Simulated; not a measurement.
# Chromium, beta-Sn type under PBEsol: structure, energy and stiffness

Aim: take chromium in the beta-Sn type structure, relax it, solve it on a dense k-mesh, then scale the cell to 7 volumes from 88 to 112 % of the relaxed one and try a fit of the equation of state. The start is antiferromagnetic (alternate layers). The k-meshes are 14×14×10 for the relaxation; 25×25×13 for the dense run; 17×17×9 for the volumes.

Method: DFT PBEsol, plane waves (420 eV) with PAW, scalar-relativistic; the PAW data stem from PBE, with regenerated cores.

## Step 1: The system as given

It takes space group I4_1/amd (No. 141, tetragonal). Conventional cell: a = 4.518 Å, b = 4.518 Å, c = 2.467 Å, α = 90.00°, β = 90.00°, γ = 90.00°. Around Cr (site symmetry -4m2) lie 6 Cr at 2.34 to 2.47 Å.

As a file:

```cif
data_structure
_symmetry_space_group_name_H-M 'I4_1/amd:1'
_symmetry_Int_Tables_number 141
_cell_length_a 4.5184
_cell_length_b 4.5184
_cell_length_c 2.4671
_cell_angle_alpha 90.000
_cell_angle_beta 90.000
_cell_angle_gamma 90.000
_cell_volume 50.37
loop_
_atom_site_label
_atom_site_type_symbol
_atom_site_symmetry_multiplicity
_atom_site_Wyckoff_symbol
_atom_site_fract_x
_atom_site_fract_y
_atom_site_fract_z
_atom_site_occupancy
Cr1 Cr 4 a 0.00000 0.00000 0.00000 1
```

The atoms start with moments of +1.5, -1.5 μB.

## Step 2: Relaxing cell and atoms

Input file input.yaml:

```yaml
crystal:
  lattice:
    - [-2.2592229202, 2.2592229202, 1.2335357144]
    - [2.2592229202, -2.2592229202, 1.2335357144]
    - [2.2592229202, 2.2592229202, -1.2335357144]
  atoms:
    - { symbol: Cr, position: [0.0, 0.0, 0.0], spin: 1.5 }
    - { symbol: Cr, position: [0.75, 0.25, 0.5], spin: -1.5 }
hamiltonian:
  xc: pbesol
  pseudopotentials:
    kind: paw
    paw:
      Cr: "pseudopotentials/Cr.paw"
basis:
  ecutwfc: 420
  fft_grid_basis: typed
kpoints:
  mp_grid: { grid: [14, 14, 10], shift: [0, 0, 0] }
magnetization:
  spin_polarized: true
scf:
  occupations: { method: fermi_dirac, width: 0.05 }
relax:
  max_steps: 60
  f_tol: 0.01
  cell: {}
```

What it wrote:

```text
Warning: <dir> the record states the generating functional pbe (its physics header spells it `PBE`), which answers neither for hamiltonian.xc's functional nor for the pbesol family's — results may be inconsistent (PPs are generated against a specific XC)
Warning: crystal.symmetry: narrowed to the stabiliser of the k-point mesh — unitary ops 8 → 2; excluded 6 operations that carry a point of the 14×14×10 mesh (shift [0, 0, 0]) off the mesh (the run samples exactly the mesh kpoints.mp_grid names, as under crystal.symmetry.detect: false, and its converged state has the mesh's symmetry, not the crystal's; ε∞, the Born charges and the force constants of a linear response (`dielectric:` by the response, `phonons.method: dfpt`) are averaged over those of the crystal's operations that the state keeps within a tolerance, where `mesh_tensors`, `unaveraged_element` or `gamma_mean_max_change_ev_ang2` stands beside them; a row that `dielectric.field_direction` solves alone is averaged likewise, with nothing beside; a Γ-centred mesh of equal divisions is mapped onto itself by every operation and keeps the whole group, as does a half-shifted one under kpoints.further_shifts: images)
Warning: RAYON_NUM_THREADS=2 ignored (pool sized by the plan → 2); use --threads N
Engine: dft, aarch64-unknown-linux-gnu
Pseudopotentials: kind: paw
Pseudopotential: Cr, paw, valence charge 14, recommended cutoff 420 eV (normal), <dir>
Functional definition: PBEsol
  exchange = pbesol_x
  correlation = pbesol_c
Crystal: 2 atoms, lattice volume = 25.184 Å³
Basis set: ecut = 420 eV, 501 PW (Γ), exchange–correlation on 48×48×48 points (8 copies of the dense FFT grid, shifted against one another)
Bands: 20, of which v1, the nominal top of the filled ones, is band 14 counted from 1 (13 counted from 0)
Symmetry: 2 space group operations
k-points: 534 of 1960 (time reversal used)
Non-local potential: Cr, projectors of the file, l = 0: 3, l = 1: 2, l = 2: 3, l = 3: 1
PAW form: soft (Blöchl's): semilocal exchange-correlation on the pseudo side does not see the compensation charge
PAW frozen core: Cr, regenerated for the run's functional, and the local potential with it (the file was generated under x = pbe(κ = 0.804, μ = 0.2195149727645171), c = pbe(β = 0.06672455060314922))
PAW one-centre angular grid: Cr, 590 points (default); XC on 64 Gauss nodes
Initial density: superposition of atomic densities (chi_scale 0.1, normalization cell)
Starting moments: Σ|m| = 3 μB on 2 of 2 sites
Initial wavefunctions: pseudopotential atomic-orbital guess
Functional: x = pbesol(κ = 0.804, μ = 0.12345679012345678), c = pbesol(β = 0.046)
SCF iter   1: F=—  HF=-6700.631859 eV  |F-HF|=—  |Δ(HF+E_count)|=         —  Δρ=1.03e-1 (↑1.03e-1 ↓1.03e-1)  dr2=8.39e0  dr2_m=1.41e-1  M=0.000 μB ∫|m|=2.088 μB  β_m=0.30  ethr=3.10e-3  ⟨swp⟩=3.8  Hψ=75980  notcnv=0
Mixer restart at iter 1: flushing history
preconditioner: auto → none  [metal: Δε(μ)=0.001 eV  Ē_g=5.469 eV  σ=0.050 eV  W_gap=0.01  n_scr=4 (ndim 8)  ℏωp=25.6 eV  f_vac=0.000  D(μ)=2.42/eV (n_scr^D=36)  sad-step TF]
SCF iter   2: F=—  HF=-6697.730051 eV  |F-HF|=—  |Δ(HF+E_count)|=    2.90e0  Δρ=5.52e-2 (↑5.52e-2 ↓5.52e-2)  dr2=2.56e0  dr2_m=3.53e-2  M=0.000 μB ∫|m|=2.141 μB  β_m=0.45  ethr=3.10e-3  ⟨swp⟩=2.4  Hψ=48034  notcnv=0  defer=416
SCF iter   3: F=—  HF=-6696.692586 eV  |F-HF|=—  |Δ(HF+E_count)|=    1.04e0  Δρ=1.21e-2 (↑1.21e-2 ↓1.21e-2)  dr2=4.35e-2  dr2_m=2.25e-3  M=-0.000 μB ∫|m|=2.133 μB  β_m=0.64  ethr=3.10e-3  ⟨swp⟩=2.5  Hψ=41903  notcnv=0  defer=398
SCF iter   4: F=—  HF=-6697.000003 eV  |F-HF|=—  |Δ(HF+E_count)|=         —  Δρ=6.29e-2 (↑6.29e-2 ↓6.29e-2)  dr2=1.13e-2  dr2_m=9.08e-1  M=0.000 μB ∫|m|=0.755 μB  β_m=1.00  ethr=1.55e-4  ⟨swp⟩=2.3  Hψ=49516  notcnv=0  defer=206
Mixer restart at iter 4: flushing history
SCF iter   5: F=—  HF=-6696.821982 eV  |F-HF|=—  |Δ(HF+E_count)|=   1.78e-1  Δρ=1.07e-2 (↑1.07e-2 ↓1.07e-2)  dr2=5.90e-2  dr2_m=8.38e-3  M=-0.000 μB ∫|m|=0.619 μB  β_m=0.64  ethr=1.79e-4  ⟨swp⟩=2.8  Hψ=43629  notcnv=0  defer=206
SCF iter   6: F=—  HF=-6696.830487 eV  |F-HF|=—  |Δ(HF+E_count)|=   8.50e-3  Δρ=1.40e-2 (↑1.39e-2 ↓1.40e-2)  dr2=4.83e-2  dr2_m=2.93e-2  M=0.000 μB ∫|m|=0.425 μB  β_m=0.54  ethr=1.79e-4  ⟨swp⟩=2.2  Hψ=47207  notcnv=0  defer=136
SCF iter   7: F=—  HF=-6696.809309 eV  |F-HF|=—  |Δ(HF+E_count)|=   2.12e-2  Δρ=8.56e-3 (↑8.56e-3 ↓8.54e-3)  dr2=1.29e-4  dr2_m=1.68e-2  M=-0.000 μB ∫|m|=0.412 μB  β_m=0.11  ethr=1.73e-4  ⟨swp⟩=3.0  Hψ=46271  notcnv=0  defer=122
SCF iter   8: F=—  HF=-6696.809632 eV  |F-HF|=—  |Δ(HF+E_count)|=   3.23e-4  Δρ=6.66e-3 (↑6.59e-3 ↓6.66e-3)  dr2=3.50e-4  dr2_m=1.00e-2  M=0.000 μB ∫|m|=0.320 μB  β_m=0.33  ethr=4.60e-7  ⟨swp⟩=2.6  Hψ=38658  notcnv=0  defer=102
SCF iter   9: F=—  HF=-6696.809331 eV  |F-HF|=—  |Δ(HF+E_count)|=   3.01e-4  Δρ=1.77e-3 (↑1.77e-3 ↓1.32e-3)  dr2=1.14e-4  dr2_m=5.18e-4  M=-0.000 μB ∫|m|=0.185 μB  β_m=0.39  ethr=4.60e-7  ⟨swp⟩=3.0  Hψ=45121  notcnv=0  defer=102
SCF iter  10: F=—  HF=-6696.809956 eV  |F-HF|=—  |Δ(HF+E_count)|=   6.24e-4  Δρ=9.12e-4 (↑9.12e-4 ↓5.95e-4)  dr2=5.82e-5  dr2_m=1.19e-4  M=-0.000 μB ∫|m|=0.026 μB  β_m=0.31  ethr=4.07e-7  ⟨swp⟩=3.0  Hψ=45214  notcnv=0  defer=102
SCF iter  11: F=—  HF=-6696.809938 eV  |F-HF|=—  |Δ(HF+E_count)|=   1.73e-5  Δρ=1.78e-4 (↑1.15e-4 ↓1.78e-4)  dr2=8.80e-6  dr2_m=1.55e-6  M=-0.000 μB ∫|m|=0.002 μB  β_m=0.31  ethr=2.08e-7  ⟨swp⟩=2.5  Hψ=33453  notcnv=0  defer=102
SCF iter  12: F=—  HF=-6696.809938 eV  |F-HF|=—  |Δ(HF+E_count)|=   2.01e-7  Δρ=1.18e-4 (↑1.18e-4 ↓9.95e-5)  dr2=1.23e-6  dr2_m=1.85e-6  M=0.000 μB ∫|m|=0.002 μB  β_m=0.53  ethr=3.14e-8  ⟨swp⟩=2.1  Hψ=27436  notcnv=0  defer=102
SCF iter  13: F=—  HF=-6696.809940 eV  |F-HF|=—  |Δ(HF+E_count)|=   1.48e-6  Δρ=1.16e-4 (↑1.16e-4 ↓9.26e-5)  dr2=1.99e-7  dr2_m=2.51e-6  M=-0.000 μB ∫|m|=0.005 μB  β_m=0.62  ethr=4.38e-9  ⟨swp⟩=2.7  Hψ=39571  notcnv=0  defer=102
SCF iter  14: F=—  HF=-6696.809940 eV  |F-HF|=—  |Δ(HF+E_count)|=   6.01e-8  Δρ=6.18e-5 (↑6.18e-5 ↓4.80e-5)  dr2=6.32e-8  dr2_m=6.93e-7  M=-0.000 μB ∫|m|=0.002 μB  β_m=0.81  ethr=7.12e-10  ⟨swp⟩=2.0  Hψ=28140  notcnv=0  defer=102
SCF iter  15: F=—  HF=-6696.809940 eV  |F-HF|=—  |Δ(HF+E_count)|=   1.74e-9  Δρ=1.32e-5 (↑1.30e-5 ↓1.32e-5)  dr2=3.90e-10  dr2_m=3.96e-8  M=-0.000 μB ∫|m|=0.001 μB  β_m=0.82  ethr=2.26e-10  ⟨swp⟩=2.5  Hψ=35446  notcnv=0  defer=102
SCF iter  16: F=—  HF=-6696.809940 eV  |F-HF|=—  |Δ(HF+E_count)|=  3.86e-10  Δρ=8.78e-7 (↑3.70e-7 ↓8.78e-7)  dr2=1.79e-10  dr2_m=6.41e-11  M=-0.000 μB ∫|m|=0.000 μB  β_m=0.82  ethr=1.39e-12  ⟨swp⟩=3.0  Hψ=43479  notcnv=0  defer=102
SCF iter  17: F=-6696.809940 eV  HF=-6696.809940 eV  |F-HF|=2.18e-11  |Δ(HF+E_count)|=  2.00e-11  Δρ=1.40e-7 (↑1.31e-7 ↓1.40e-7)  dr2=2.56e-11  dr2_m=2.77e-13  M=-0.000 μB ∫|m|=0.000 μB  ethr=1.00e-12  ⟨swp⟩=1.0  Hψ=52891  notcnv=0
WARN: the starting moments were not kept: the SCF closed with an absolute magnetisation of 1.5e-6 μB, where they sum to 3 μB in size (2 sites). That is at most 0.1 of that sum. Measured as dr2_m measures the in/out step, that magnetisation stands 1.2e-12 eV from none, at or under the dr2_threshold of 1.0e-7 eV: it is no larger than a step whose dr2_m would equal this threshold. The system may hold no moment; this SCF shows only that its start led to no more than that. To try another start: raise the starting moments (crystal.atoms[].spin, magnetization.per_species, magnetization.initial_magnetization, or on a non-collinear deck that types none of these the spinor_matrix: blocks that start its atoms; where the total moment is fixed, keep their sum and leave initial_magnetization as it is; typed ones take the place of any that the run laid by itself, positive ones on a crystal's lanthanoids without a Hubbard term where scf.initial_density.shell_occupations: [] is typed) or, if the notice of its spin-set hold's release reads "site moments contracting" or "site moments show no strong build", lengthen the hold (scf.mixing.spin_hold: { on: { confirm: 4 } }). Each may lead to a state that holds a moment. A second SCF, from the converged charge density, with the starting moments and any scf.initial_density.shell_occupations laid on it anew, would have followed, and was not run: the deck does not ask for one (magnetization.retry_lost_moments is false, the default). To let it run, set magnetization.retry_lost_moments: true and run the deck again, where that key's refused combinations let it; where memory then withholds it, that run's warning says so.
SCF 1 converged in 17 iterations: F = -6696.809940 eV  dr2 = 2.56e-11
relax step   1: F+E_penalty+E_count = -6696.80993957 eV  Δ(F+E_penalty+E_count) = +0.000e0 eV  max|allowed force component| = 2.511e-3 eV/Å  Δτ_max = 0.0000 Å  P = -12.060 GPa  Ω = 25.184 Å³  (17 SCF iters, dr2 threshold 1.00e-7 eV, accepted)
[... from here on, the SCF cycles and remarks between the steps are left out ...]
relax step   2: F+E_penalty+E_count = -6696.86531468 eV  Δ(F+E_penalty+E_count) = -5.538e-2 eV  max|allowed force component| = 3.810e-3 eV/Å  Δτ_max = 0.0000 Å  P = -3.279 GPa  Ω = 24.067 Å³  energy of the carried Pulay correction = +4.960e-4 eV  (10 SCF iters, dr2 threshold 2.00e-7 eV, accepted)
relax step   3: F+E_penalty+E_count = -6696.86926744 eV  Δ(F+E_penalty+E_count) = -3.953e-3 eV  max|allowed force component| = 2.612e-3 eV/Å  Δτ_max = 0.0001 Å  P = +0.352 GPa  Ω = 23.672 Å³  energy of the carried Pulay correction = +6.760e-4 eV  (11 SCF iters, dr2 threshold 2.00e-7 eV, accepted)
relax step   4: F+E_penalty+E_count = -6696.86932750 eV  Δ(F+E_penalty+E_count) = -6.006e-5 eV  max|allowed force component| = 1.570e-3 eV/Å  Δτ_max = 0.0000 Å  P = +0.019 GPa  Ω = 23.707 Å³  energy of the carried Pulay correction = +6.597e-4 eV  (8 SCF iters, dr2 threshold 2.00e-7 eV, accepted)
relax step   5: F+E_penalty+E_count = -6696.87065255 eV  Δ(F+E_penalty+E_count) = -1.325e-3 eV  max|allowed force component| = 4.656e-3 eV/Å  Δτ_max = 0.0002 Å  P = -1.311 GPa  Ω = 23.845 Å³  energy of the carried Pulay correction = +5.931e-4 eV  (10 SCF iters, dr2 threshold 2.00e-7 eV, accepted)
relax step   6: F+E_penalty+E_count = -6696.91489741 eV  Δ(F+E_penalty+E_count) = -4.424e-2 eV  max|allowed force component| = 3.059e-2 eV/Å  Δτ_max = 0.0009 Å  P = -7.118 GPa  Ω = 24.452 Å³  energy of the carried Pulay correction = +3.066e-4 eV  (12 SCF iters, dr2 threshold 2.00e-7 eV, accepted)
relax step   7: F+E_penalty+E_count = -6697.12755699 eV  Δ(F+E_penalty+E_count) = -2.127e-1 eV  max|allowed force component| = 3.154e-2 eV/Å  Δτ_max = 0.0005 Å  P = -8.838 GPa  Ω = 24.423 Å³  energy of the carried Pulay correction = +3.082e-4 eV  (10 SCF iters, dr2 threshold 2.00e-7 eV, accepted)
relax step   8: F+E_penalty+E_count = -6697.47432621 eV  Δ(F+E_penalty+E_count) = -3.468e-1 eV  max|allowed force component| = 3.472e-2 eV/Å  Δτ_max = 0.0007 Å  P = -9.076 GPa  Ω = 24.017 Å³  energy of the carried Pulay correction = +4.821e-4 eV  (12 SCF iters, dr2 threshold 2.00e-7 eV, accepted)
relax step   9: F+E_penalty+E_count = -6697.75522802 eV  Δ(F+E_penalty+E_count) = -2.809e-1 eV  max|allowed force component| = 2.616e-2 eV/Å  Δτ_max = 0.0003 Å  P = -2.922 GPa  Ω = 23.063 Å³  energy of the carried Pulay correction = +9.260e-4 eV  (9 SCF iters, dr2 threshold 2.00e-7 eV, accepted)
relax step  10: F+E_penalty+E_count = -6697.90723724 eV  Δ(F+E_penalty+E_count) = -1.520e-1 eV  max|allowed force component| = 9.855e-2 eV/Å  Δτ_max = 0.0234 Å  P = +1.100 GPa  Ω = 22.392 Å³  energy of the carried Pulay correction = +1.242e-3 eV  (10 SCF iters, dr2 threshold 2.00e-7 eV, accepted)
relax step  11: F+E_penalty+E_count = -6697.91368696 eV  Δ(F+E_penalty+E_count) = -6.450e-3 eV  max|allowed force component| = 1.636e-3 eV/Å  Δτ_max = 0.0287 Å  P = -0.501 GPa  Ω = 22.454 Å³  energy of the carried Pulay correction = +1.207e-3 eV  (8 SCF iters, dr2 threshold 2.00e-7 eV, accepted)
relax step  12: F+E_penalty+E_count = -6697.91453506 eV  Δ(F+E_penalty+E_count) = -8.481e-4 eV  max|allowed force component| = 1.264e-3 eV/Å  Δτ_max = 0.0031 Å  P = -0.044 GPa  Ω = 22.434 Å³  energy of the carried Pulay correction = +1.220e-3 eV  (8 SCF iters, dr2 threshold 2.00e-7 eV, accepted)
relax step  13: F+E_penalty+E_count = -6697.91454078 eV  Δ(F+E_penalty+E_count) = -5.718e-6 eV  max|allowed force component| = 4.560e-6 eV/Å  Δτ_max = 0.0003 Å  P = +0.005 GPa  Ω = 22.429 Å³  energy of the carried Pulay correction = +1.222e-3 eV  (7 SCF iters, dr2 threshold 3.98e-8 eV, accepted)
relax step  14: F+E_penalty+E_count = -6697.97424827 eV  Δ(F+E_penalty+E_count) = -5.971e-2 eV  max|allowed force component| = 2.299e-4 eV/Å  Δτ_max = 0.0000 Å  P = +3.617 GPa  Ω = 22.429 Å³  stress off target by 9.88e0 GPa  SCF on the basis re-selected at this cell (its energy is not comparable with the rows above)  (12 SCF iters)
relax step  15: F+E_penalty+E_count = -6697.98981210 eV  Δ(F+E_penalty+E_count) = -1.556e-2 eV  max|allowed force component| = 3.057e-4 eV/Å  Δτ_max = 0.0000 Å  P = +0.955 GPa  Ω = 22.621 Å³  energy of the carried Pulay correction = -9.346e-5 eV  (9 SCF iters, dr2 threshold 2.00e-7 eV, accepted)
relax step  16: F+E_penalty+E_count = -6697.99152036 eV  Δ(F+E_penalty+E_count) = -1.708e-3 eV  max|allowed force component| = 4.416e-4 eV/Å  Δτ_max = 0.0001 Å  P = -0.042 GPa  Ω = 22.696 Å³  energy of the carried Pulay correction = -1.269e-4 eV  (8 SCF iters, dr2 threshold 2.00e-7 eV, accepted)
relax step  17: F+E_penalty+E_count = -6697.99152442 eV  Δ(F+E_penalty+E_count) = -4.064e-6 eV  max|allowed force component| = 6.801e-5 eV/Å  Δτ_max = 0.0001 Å  P = -0.003 GPa  Ω = 22.693 Å³  energy of the carried Pulay correction = -1.245e-4 eV  (7 SCF iters, dr2 threshold 1.37e-8 eV, accepted)
relax step  18: F+E_penalty+E_count = -6697.99177456 eV  Δ(F+E_penalty+E_count) = -2.501e-4 eV  max|allowed force component| = 6.711e-5 eV/Å  Δτ_max = 0.0000 Å  P = +0.024 GPa  Ω = 22.693 Å³  stress off target by 8.37e-2 GPa  SCF on the basis re-selected at this cell (its energy is not comparable with the rows above)  (8 SCF iters)
relax step  19: F+E_penalty+E_count = -6697.99177543 eV  Δ(F+E_penalty+E_count) = -8.769e-7 eV  max|allowed force component| = 3.633e-5 eV/Å  Δτ_max = 0.0000 Å  P = -0.000 GPa  Ω = 22.695 Å³  energy of the carried Pulay correction = -7.539e-7 eV  (6 SCF iters, dr2 threshold 1.75e-8 eV, accepted)
relax step  20: F+E_penalty+E_count = -6697.99177727 eV  Δ(F+E_penalty+E_count) = -1.833e-6 eV  max|allowed force component| = 3.734e-5 eV/Å  Δτ_max = 0.0000 Å  P = -0.001 GPa  Ω = 22.695 Å³  stress off target by 3.49e-3 GPa  SCF on the basis re-selected at this cell (its energy is not comparable with the rows above)  (4 SCF iters)
basis re-selected at this cell: Δ(F+E_penalty+E_count) = -1.833e-6 eV, ΔP = -0.000 GPa vs the last step (what re-selecting the basis moved, of the pressure what is left beyond the Pulay correction that the steps carried, after the strain that the cell walked since its last selection, with what the two solves' SCF thresholds leave and, on support functions, any second-order correction that the steps lacked; it is no measure of the basis error at this ecutwfc). This SCF's stress stands 3.49e-3 GPa from its target on what of the cell is left free (relax.cell.stress_tol is 5.00e-2 GPa) and its largest allowed force component is 3.73e-5 eV/Å (relax.f_tol is 1.00e-2 eV/Å): within both
SCF converged after 4 iterations
Magnetization: 0.0000 μB (14.0000 up, 14.0000 down)
Absolute magnetization: 0.0000 μB (∫|ρ↑−ρ↓|, with the PAW one-centre terms)
Spin contamination: 0.0000 ħ² per cell (⟨S²⟩ above its minimum at these occupations)
Per-site moments (μB) at R_I (Å): [(-1.7101413583310006e-7, 0.9730568702001815), (1.7101717497192922e-7, 0.9730568702001815)]
Free energy (F): -6697.991777 eV
Harris-Foulkes:  -6697.991777 eV  (|F-HF|=8.19e-12)
Internal energy: -6697.979112 eV  (E = F + TS)
E sigma→0 (E₀):  -6697.985445 eV
Entropy (-TS):   -0.012665 eV (-6.333 meV/atom)
Fermi energy:    19.532094 eV
--- Per-component energies (eV) ---
  E_band       = -278.345868
  E_kinetic    = 689.214764
  E_local      = -2338.311543  (includes V_loc(G=0)·N_el)
  E_nonlocal   = 161.279370
  E_hartree    = 1022.978307
  E_xc         = -278.920758
  E_vxc        = -357.436526  (∫ρ·V_xc dr)
  E_paw        = -2334.966091  (= ΣΔE_a)
  E_vpaw       = -479.049364  (= ΣTr[D̂ρ^β])
  E_aug_tail   = 0.000708  (compensation charges beyond the density's cutoff)
  E_ewald      = -3619.573869
  E_core_change = 0.319999  (= ΣΔE_core)
  E_smearing   = -0.012665  (= −TS)
  E_closure    = 0.000000  (closes the sum)
  Σ components = -6697.991777   (vs F -6697.991777, Δ=0.00e0)
--- Forces (eV/Å), atoms counted from 1 ---
  atom   1  Cr     0.00003734    -0.00003734     0.00000000
  atom   2  Cr    -0.00003734     0.00003734    -0.00000000
  max |Σ_I F_I| component: 5.02e-10 eV/Å
--- Stress (GPa, compression-positive) ---
        0.000134       0.003327       0.000279
        0.003327       0.000134       0.000279
        0.000279       0.000279      -0.001788
  P = ⅓ Tr σ = -0.0005 GPa (-0.005 kbar)
--- Relaxed structure (17 steps of the walk, 17 accepted, 3 SCFs on fresh bases) ---
  F+E_penalty+E_count = -6697.99177727 eV   max|allowed force component| = 3.734e-5 eV/Å   (the final SCF, on the basis selected at the relaxed cell)
  cell:  # Å, volume = 22.6946 Å³
    - [-1.7120169856990035, 1.7118999503767416, 1.179462870066632]
    - [1.7118999503767416, -1.7120169856990035, 1.179462870066632]
    - [2.809924029458906, 2.809924029458906, -1.1796772204737105]
  atoms:
    - { symbol: Cr, position: [-3.347570174699159e-5, 3.347570174699159e-5, 0.0] }
    - { symbol: Cr, position: [0.750033475701747, 0.24996652429825303, 0.5] }
```

Run time: 8.8 min. Hardware: 2 threads of Arm Neoverse V2, shared host; peak memory 0.81 GiB.

The steps of the relaxation:

```tsv
step	energy change (meV/atom)	largest force (eV/Å)	pressure (GPa)	volume (Å³/atom)
1	0.00	0.0025	-12.06	12.592
2	-27.69	0.0038	-3.28	12.034
3	-29.66	0.0026	0.35	11.836
4	-29.69	0.0016	0.02	11.853
5	-30.36	0.0047	-1.31	11.923
6	-52.48	0.0306	-7.12	12.226
7	-158.81	0.0315	-8.84	12.211
8	-332.19	0.0347	-9.08	12.008
9	-472.64	0.0262	-2.92	11.531
10	-548.65	0.0986	1.10	11.196
11	-551.87	0.0016	-0.50	11.227
12	-552.30	0.0013	-0.04	11.217
13	-552.30	0.0000	0.01	11.215
14	-582.15	0.0002	3.62	11.215
15	-589.94	0.0003	0.96	11.310
16	-590.79	0.0004	-0.04	11.348
17	-590.79	0.0001	0.00	11.346
18	-590.92	0.0001	0.02	11.346
19	-590.92	0.0000	0.00	11.347
20	-590.92	0.0000	0.00	11.347
```

Steps that repeat a cell are solved on a basis chosen anew, so their changes of energy are no gain of the relaxation.

The cell of the run, before and after:

|  | before | after | change |
| --- | --- | --- | --- |
| a (Å) | 3.425 | 2.693 | -21.4 % |
| b (Å) | 3.425 | 2.693 | -21.4 % |
| c (Å) | 3.425 | 4.145 | +21.0 % |
| α (°) | 97.45 | 97.16 | -0.3 % |
| β (°) | 97.45 | 97.16 | -0.3 % |
| γ (°) | 137.78 | 128.05 | -7.1 % |
| volume (Å³/atom) | 12.592 | 11.347 | -9.9 % |
| shortest distance (Å) | 2.342 | 2.359 | +0.7 % |
| space group (spins left aside) | I4_1/amd | Fddd | changed |

[end of part 1 of 2]
